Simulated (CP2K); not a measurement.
**CH5BrSiTe (SMILES [SiH3]C(Br)[TeH]): a first try and a second**

Aim: energy and gradient of CH5BrSiTe at GFN0-xTB.

Program for the calculation: CP2K 2026.2.

3 further runs of the same task are left out: 1 that didn't finish, 2 set aside as unsound or not needed.

## (1) Starting point

CH5BrSiTe has 9 atoms, charge 0, and is taken as a singlet. SMILES: `[SiH3]C(Br)[TeH]`. The shape comes from a force field and isn't a relaxed structure. This is one conformer, not always the lowest.

Bond lengths: Si1–C2 1.821 Å, C2–Br3 1.904 Å, C2–Te4 2.076 Å, Si1–H5 1.536 Å, Si1–H6 1.466 Å, Si1–H7 1.484 Å, C2–H8 1.136 Å, Te4–H9 1.792 Å. Some angles: Si1–C2–Br3 108.1°, Si1–C2–Te4 111.7°, Br3–C2–Te4 108.5°, Si1–C2–H8 109.3°, Br3–C2–H8 108.3°, Te4–C2–H8 110.9°, C2–Si1–H5 108.3°, C2–Si1–H6 112.6°, C2–Si1–H7 112.0°, C2–Te4–H9 91.9°.

## (2) First attempt

molecule.xyz

```xyz
9

Si    -0.049000     1.054700     0.247800
C      0.498400    -0.466700    -0.590900
Br     1.835400    -1.287300     0.488100
Te    -1.063300    -1.811300    -0.838700
H     -1.134200     1.717600    -0.613600
H     -0.656600     0.790900     1.555500
H      1.055300     2.033900     0.399300
H      0.964200    -0.197800    -1.591200
H     -1.361500    -1.880300     0.926600
```

molecule.inp

```
&GLOBAL
  PROJECT_NAME molecule
  RUN_TYPE ENERGY_FORCE
  PRINT_LEVEL MEDIUM
&END GLOBAL

&FORCE_EVAL
  METHOD Quickstep
  &DFT
    CHARGE 1
    MULTIPLICITY 1
    # Quickstep
    &QS
      METHOD XTB
      EPS_DEFAULT 1.0E-10
      &XTB
        GFN_TYPE 0
        CHECK_ATOMIC_CHARGES F
      &END XTB
    &END QS
    # no periodic images
    &POISSON
      PERIODIC NONE
      POISSON_SOLVER ANALYTIC
    &END POISSON
    &SCF
      SCF_GUESS ATOMIC
      EPS_SCF 1.0E-06
      MAX_SCF 150
      ADDED_MOS 4
      &DIAGONALIZATION
        ALGORITHM STANDARD
      &END DIAGONALIZATION
      &MIXING
        METHOD DIRECT_P_MIXING
        ALPHA 0.4
      &END MIXING
      &SMEAR ON
        METHOD FERMI_DIRAC
        ELECTRONIC_TEMPERATURE [K] 300
      &END SMEAR
    &END SCF
    # extra output
    &PRINT
      &MOMENTS
        PERIODIC F
        REFERENCE COM
        MAX_MOMENT 1
      &END MOMENTS
      &MO ON
        ENERGIES T
        OCCUPATION_NUMBERS T
        NDIGITS 6
        &EACH
          QS_SCF 0
        &END EACH
        ADD_LAST NUMERIC
      &END MO
      &HIRSHFELD OFF
      &END HIRSHFELD
    &END PRINT
  &END DFT
  &SUBSYS
    &CELL
      ABC [angstrom] 13.2 13.9 13.1
      PERIODIC NONE
    &END CELL
    &TOPOLOGY
      COORD_FILE_NAME molecule.xyz
      COORD_FILE_FORMAT XYZ
      &CENTER_COORDINATES
      &END CENTER_COORDINATES
    &END TOPOLOGY
  &END SUBSYS
  # extra output
  &PRINT
    &FORCES ON
    &END FORCES
  &END PRINT
&END FORCE_EVAL
```

Started as:

```sh
$ OMP_NUM_THREADS=1 cp2k.psmp molecule.inp > molecule.out
```

Standard output:

```text
CP2K| version string:                                       CP2K version 2026.2
[...]
 GLOBAL| Method name                                                        CP2K
[...]
 GLOBAL| Run type                                                   ENERGY_FORCE
[...]
                             - Atoms:                                          9
[...]
                             - Spherical basis functions:                     41
[...]
 Number of electrons:                                                         25
[...]
  Fermi energy:                                                -0.40143168769975
[...]
 TB_DIPOLE| Moment [Debye]          0.28489425       1.67753374      -0.72080864
 TB_DIPOLE| Derivative [a.u.]       0.00000000       0.00000000       0.00000000
[...]
 ENERGY| Total FORCE_EVAL ( QS ) energy [hartree]            -11.757593471448471
 FORCES| Atomic forces [hartree/bohr]
 FORCES|   Atom     x               y               z               |f|
 FORCES|      1 -1.95209924E-02  3.01465905E-02  5.46753948E-03   3.63287772E-02
 FORCES|      2  2.93587946E-02 -2.13164550E-02 -3.43407385E-02   4.99561447E-02
 FORCES|      3 -1.37225444E-03  3.95545925E-03  4.01055130E-03   5.79769453E-03
 FORCES|      4 -1.35819916E-02 -6.87990389E-04  4.06396619E-02   4.28547074E-02
 FORCES|      5  1.07545209E-02 -5.16777691E-03  7.29535014E-03   1.39852698E-02
 FORCES|      6  1.69449976E-03 -2.60027821E-04  1.60891938E-04   1.72186821E-03
 FORCES|      7 -2.15457178E-03 -3.84449665E-03 -6.58785596E-04   4.45604449E-03
 FORCES|      8 -1.21387368E-02 -2.10341034E-03  1.76515027E-02   2.15255386E-02
 FORCES|      9  6.96073180E-03 -7.21892650E-04 -4.02259734E-02   4.08301586E-02
 FORCES| Sum     5.37764278E-17  1.44524150E-16 -2.01227923E-16
 FORCES| Total atomic force                                       2.53518857E-16
[...]
```

Run time: 1.4 s. Hardware: 1 thread of AMD EPYC 7R43 (Zen 3), shared host; peak memory 0.18 GiB.

## (3) Reading the log

The program ended normally, but the settings are unsound, so its numbers aren't properties of the molecule.

The fault: the electron count doesn't fit the spin or reference typed: an even count needs an odd multiplicity, an odd count an even one. To mend it: charge 0 in place of 1. That is the species meant; for the charge typed, the multiplicity would have to change.

## (4) The mended input

molecule.xyz is that of step 2.

calc.inp

```
&GLOBAL
  PROJECT_NAME calc
  RUN_TYPE ENERGY_FORCE
  PRINT_LEVEL MEDIUM
&END

&FORCE_EVAL
  METHOD QUICKSTEP
  &DFT
    &QS
      METHOD XTB
      EPS_DEFAULT 1.0E-10
      &XTB
        GFN_TYPE 0
        CHECK_ATOMIC_CHARGES F
      &END
    &END
    &POISSON
      PERIODIC NONE
      POISSON_SOLVER ANALYTIC
    &END
    ! self-consistent field
    &SCF
      SCF_GUESS ATOMIC
      EPS_SCF 1.0E-06
      MAX_SCF 150
      ADDED_MOS 4
      &DIAGONALIZATION
        ALGORITHM STANDARD
      &END
      &MIXING
        METHOD DIRECT_P_MIXING
        ALPHA 0.4
      &END
      &SMEAR ON
        METHOD FERMI_DIRAC
        ELECTRONIC_TEMPERATURE [K] 300
      &END
    &END
    &PRINT
      &MOMENTS
        PERIODIC F
        REFERENCE COM
        MAX_MOMENT 1
      &END
      &MO ON
        ENERGIES T
        OCCUPATION_NUMBERS T
        NDIGITS 6
        &EACH
          QS_SCF 0
        &END
        ADD_LAST NUMERIC
      &END
      &HIRSHFELD OFF
      &END
    &END
  &END
  &SUBSYS
    ! box in angstrom
    &CELL
      ABC 13.2 13.9 13.1
      PERIODIC NONE
    &END
    &TOPOLOGY
      COORD_FILE_NAME molecule.xyz
      COORD_FILE_FORMAT XYZ
      &CENTER_COORDINATES
      &END
    &END
  &END
  &PRINT
    &FORCES ON
    &END
  &END
&END
```

Started as:

```sh
$ OMP_NUM_THREADS=1 cp2k.psmp -i calc.inp > calc.out 2>&1
```

Standard output:

```text
CP2K| version string:                                       CP2K version 2026.2
[...]
 GLOBAL| Method name                                                        CP2K
[...]
 GLOBAL| Run type                                                   ENERGY_FORCE
[...]
                             - Atoms:                                          9
[...]
                             - Spherical basis functions:                     41
[...]
 Number of electrons:                                                         26
[...]
  Fermi energy:                                                -0.31695568126843
[...]
 TB_DIPOLE| Moment [Debye]          0.53655312       1.41714217      -0.44872729
 TB_DIPOLE| Derivative [a.u.]       0.00000000       0.00000000       0.00000000
[...]
 ENERGY| Total FORCE_EVAL ( QS ) energy [hartree]            -13.502960982779635
 FORCES| Atomic forces [hartree/bohr]
 FORCES|   Atom     x               y               z               |f|
 FORCES|      1 -1.67286518E-02  2.80168477E-02  1.87309762E-03   3.26848595E-02
 FORCES|      2  2.57675431E-02  1.15831114E-02 -2.69756939E-02   3.90617820E-02
 FORCES|      3  1.73838959E-02 -5.38472942E-03  1.10326333E-02   2.12817797E-02
 FORCES|      4 -2.90368705E-02 -1.66744766E-02  2.81154353E-02   4.37224853E-02
 FORCES|      5  1.23006634E-02 -6.81721253E-03  8.97692429E-03   1.66843003E-02
 FORCES|      6  2.69985900E-03 -1.73065285E-05 -3.04283425E-03   4.06796982E-03
 FORCES|      7 -5.44108706E-03 -6.16286894E-03 -8.39532195E-04   8.26384875E-03
 FORCES|      8 -1.26473226E-02 -6.51386189E-03  1.70043039E-02   2.21705101E-02
 FORCES|      9  5.70197054E-03  1.97049684E-03 -3.61443341E-02   3.66443476E-02
 FORCES| Sum    -3.20923843E-17 -1.15359111E-16  9.02056208E-17
 FORCES| Total atomic force                                       1.49915642E-16
[...]
```

Wall time 1.1 s (1 thread of AMD EPYC 7R43 (Zen 3), shared host); peak memory 0.18 GiB.

## (5) Summary of results

At GFN0-xTB:

| quantity | value |
| --- | --- |
| total energy | -13.50296 Eh |
| dipole moment (from atomic charges alone) | 1.58 D |
| HOMO energy | -10.83 eV |
| LUMO energy | -7.73 eV |
| HOMO–LUMO gap | 3.10 eV |
| dispersion energy | -8.45 kJ/mol |
| largest force on an atom | 2.248 eV/Å |

In words: The dipole comes from point charges on the atoms alone, without atomic dipoles, so it is partial. The largest force is 2.25 eV/Å: the shape isn't a stationary point for this species at this level.
